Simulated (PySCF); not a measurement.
# C6H6O4: a tour of settings, part 2 of 2

PySCF 2.14.0. Atoms count from 0.

### Step 5. Excited states and response: CAM-B3LYP/6-31G

What the job is given:

```
{"job": {"kind": "uv", "xc": "CAM-B3LYP", "basis": "6-31G", "nstates": 3, "ntriplets": 0, "tda": false}, "charge": 0, "multiplicity": 1}
C      2.790921    -0.710282    -0.448129
C      1.545485    -0.604584     0.380199
O      1.413320    -0.977360     1.512429
O      0.556268    -0.025378    -0.329670
C     -0.716592     0.063131     0.288457
C     -1.302387     1.440109     0.333062
C     -2.489245     1.393814    -0.257674
O     -2.813222     0.154161    -0.752261
C     -1.788512    -0.699116    -0.514873
O     -1.770343    -1.833881    -0.874068
H      2.688754    -1.570442    -1.107495
H      3.650222    -0.857682     0.198798
H      2.912394     0.178277    -1.060216
H     -0.630026    -0.381673     1.296214
H     -0.823183     2.286170     0.779822
H     -3.231454     2.153680    -0.414512
```

Method: TDDFT CAM-B3LYP/6-31G, vertical, gas phase, core orbitals frozen in the response.

The program printed:

```text
coarse grid: 14584 points
cycle   1  E = -532.4143853322  dE =  2.637e+00  |g| = 1.305e+00  |ddm| = 4.284e+00
cycle   2  E = -531.8586627937  dE =  5.557e-01  |g| = 2.211e+00  |ddm| = 3.454e+00
cycle   3  E = -532.7761370972  dE = -9.175e-01  |g| = 2.702e-01  |ddm| = 2.282e+00
cycle   4  E = -532.7886676545  dE = -1.253e-02  |g| = 9.442e-02  |ddm| = 2.713e-01
cycle   5  E = -532.7902258500  dE = -1.558e-03  |g| = 1.970e-02  |ddm| = 8.030e-02
cycle   6  E = -532.7903152455  dE = -8.940e-05  |g| = 7.291e-03  |ddm| = 2.605e-02
cycle   7  E = -532.7903269681  dE = -1.172e-05  |g| = 2.883e-03  |ddm| = 1.094e-02
cycle   8  E = -532.7903290252  dE = -2.057e-06  |g| = 6.974e-04  |ddm| = 4.180e-03
final grid: 144312 points
cycle   9  E = -532.7087636703  dE = -9.113e-06  |g| = 3.436e-03  |ddm| = 1.436e-02
cycle  10  E = -532.7087635105  dE =  1.598e-07  |g| = 3.812e-03  |ddm| = 6.292e-03
cycle  11  E = -532.7087665109  dE = -3.000e-06  |g| = 6.900e-04  |ddm| = 3.503e-03
cycle  12  E = -532.7087665975  dE = -8.661e-08  |g| = 1.737e-04  |ddm| = 6.254e-04
cycle  13  E = -532.7087666025  dE = -5.038e-09  |g| = 8.320e-05  |ddm| = 2.300e-04
cycle  14  E = -532.7087666041  dE = -1.565e-09  |g| = 1.893e-05  |ddm| = 1.016e-04
cycle  15  E = -532.7087666042  dE = -9.186e-11  |g| = 4.963e-06  |ddm| = 2.441e-05
converged SCF energy = -532.7087666042

Static polarisability (au): isotropic 64.148, principal 46.436 62.376 83.632

Singlet excitations
state   eV       nm        f      main configurations
  1   5.1295    241.7   0.00164   H-1->L 0.75, H->L 0.08
  2   5.7872    214.2   0.09493   H->L 0.86
  3   5.9196    209.4   0.00449   H-2->L+1 0.76, H->L+1 0.15
```

Wall time 13 s (1 thread of Arm Neoverse V2, shared host); peak memory 0.62 GiB.

In short: HOMO -8.84 eV, LUMO 0.12 eV; lowest singlet 5.13 eV.

### Step 6. Shielding tensors: B97-D/6-31++G**

The job, as its differences from that of step 5:

```diff
@@ -1,4 +1,4 @@
-{"job": {"kind": "uv", "xc": "CAM-B3LYP", "basis": "6-31G", "nstates": 3, "ntriplets": 0, "tda": false}, "charge": 0, "multiplicity": 1}
+{"job": {"kind": "nmr", "xc": "B97-D", "basis": "6-31++G**", "pop": false, "scf": {"conv": 0.001, "max_cycle": 100}}, "charge": 0, "multiplicity": 1}
 C      2.790921    -0.710282    -0.448129
-C      1.545485    -0.604584     0.380199
+C      1.794572    -0.625724     0.214533
 O      1.413320    -0.977360     1.512429
```

Level: GIAO B97-D/6-31++G** NMR shielding, non-relativistic, gas phase.

The program printed:

```text
final grid: 144312 points
cycle   1  E = -532.2297737783  dE =  2.054e+00  |g| = 1.416e+00  |ddm| = 8.023e+00
cycle   2  E = -527.0685329124  dE =  5.161e+00  |g| = 3.975e+00  |ddm| = 4.243e+01
cycle   3  E = -532.2307753562  dE = -5.162e+00  |g| = 1.336e+00  |ddm| = 3.947e+01
cycle   4  E = -532.6213304231  dE = -3.906e-01  |g| = 3.471e-01  |ddm| = 3.359e+00
cycle   5  E = -532.5976822678  dE =  2.365e-02  |g| = 5.116e-01  |ddm| = 1.853e+00
cycle   6  E = -532.6500800832  dE = -5.240e-02  |g| = 1.253e-01  |ddm| = 9.499e-01
cycle   7  E = -532.6525092959  dE = -2.429e-03  |g| = 5.761e-02  |ddm| = 2.743e-01
cycle   8  E = -532.6530471510  dE = -5.379e-04  |g| = 3.004e-02  |ddm| = 1.580e-01
converged SCF energy = -532.6530471510

GIAO shielding tensors (ppm)
atom      isotropic    diamagn.    paramagn.     s11        s22        s33       span
  0 C      187.212     236.147     -48.934    176.662    182.149    202.826     26.164
  1 C      -11.731     263.276    -275.006   -131.323     35.327     60.804    192.128
  2 O     -227.321     402.548    -629.868   -496.572   -370.480    185.090    681.662
  3 O       36.447     397.916    -361.469   -178.916    121.095    167.163    346.078
  4 C      117.208     256.712    -139.504     82.050    128.649    140.925     58.875
  5 C       89.484     260.351    -170.867      9.107    109.600    149.746    140.639
  6 C       57.447     253.309    -195.862    -26.965     82.940    116.366    143.331
  7 O       95.194     388.845    -293.651    -63.895    123.027    226.451    290.346
  8 C       31.702     262.709    -231.007    -51.325     59.244     87.188    138.513
  9 O      -46.824     393.390    -440.214   -323.126   -140.779    323.434    646.560
 10 H       28.255      23.124       5.131     24.305     26.401     34.058      9.753
 11 H       28.050      23.509       4.541     23.718     26.885     33.545      9.827
 12 H       28.570      25.283       3.287     24.160     28.006     33.545      9.385
 13 H       23.984      30.683      -6.699     22.447     22.938     26.569      4.122
 14 H       26.346      29.804      -3.458     25.003     26.413     27.622      2.619
 15 H       24.500      28.480      -3.980     22.407     23.978     27.114      4.707
```

Run time: 41 s. Hardware: 1 thread of Arm Neoverse V2, shared host; peak memory 0.89 GiB.

The run ended normally, but its values are not to be used for the molecule: one atom of the first bond was moved so that the bond is 0.8 times as long; the SCF threshold of 0.001 Eh is far too loose.

### Step 7. Side by side: spin-spin couplings

Couplings (Hz), each a mean over the pairs like the one named, with basis size and wall time:

```tsv
run	C6–H15	C5–H14	C4–H13	C0–H10	O7–H15	H10–H11	C5–H15	functions	time
LC-wPBE/ANO-RCC-VDZP	181.3	165.2	121.4	95.5	-23.7	-21.8	14.6	170	75 s
B97-2/3-21G in chloroform	136.6	126.1	112.8	98.9	-13.2	-13.0	1.2	102	9.7 s
```

### Step 8. Side by side: electronic excitations

Excitations and ground-state properties, with basis size and wall time:

```tsv
run	lowest singlet (eV)	brightest (eV)	f	gap (eV)	α (Å³)	μ (D)	functions	time
PBE0/def2-SVPD	5.13	5.43	0.071	6.42	11.95	3.93	260	64 s
CAM-B3LYP/6-31G	5.13	5.79	0.095	8.97	9.51	4.08	102	13 s
```

### Step 9. Results

What follows sums up all 2 parts.

| quantity | value |
| --- | --- |
| largest coupling of the table (LC-wPBE/ANO-RCC-VDZP) | 1J(C,H) C6–H15, 181.3 Hz |
| lowest singlet (PBE0/def2-SVPD) | 5.13 eV (242 nm), f = 0.008 |
| brightest single state of those computed | state 2, 5.43 eV, f = 0.071 |
| lowest triplet | 3.88 eV |
| potential on the surface of density 0.002 e/bohr³, 1st and 99th percentile | -1.54 V and 1.53 V |
| range of J(C6,H15), mean over like pairs | 136.6 to 181.3 Hz |
| range of the lowest singlet | 5.13 to 5.13 eV |
| property runs in this session | 5, of which 0 failed and 1 gave unsound results |

In words: Single values in the summary come from the first sound run of each kind (LC-wPBE/ANO-RCC-VDZP; PBE0/def2-SVPD), which need not be the best level. In the run at LC-wPBE/ANO-RCC-VDZP, the largest coupling of the table is C6–H15, 181.3 Hz, of which the Fermi-contact term gives 180.8 Hz. Couplings across rotatable bonds belong to this one conformer; where others are populated, the observed values are averages. The lowest singlet, at 5.13 eV, is HOMO−1→LUMO 0.67, HOMO→LUMO 0.24 and is weak; of the 3 states computed, the strongest absorption comes from state 2 at 5.43 eV. The lowest triplet lies 1.25 eV below the lowest singlet (triplets in Tamm-Dancoff, singlets in full TDDFT). At PBE0/def2-SVPD, counted by nearest atom on the grid, the HOMO lies on C5 30 %; C6 22 %, the LUMO on C8 25 %; O9 17 %. The coupling C6–H15, as a mean over pairs of its kind, runs from 136.6 Hz (B97-2/3-21G in chloroform) to 181.3 Hz (LC-wPBE/ANO-RCC-VDZP). Couplings from bases without tight functions are rough.
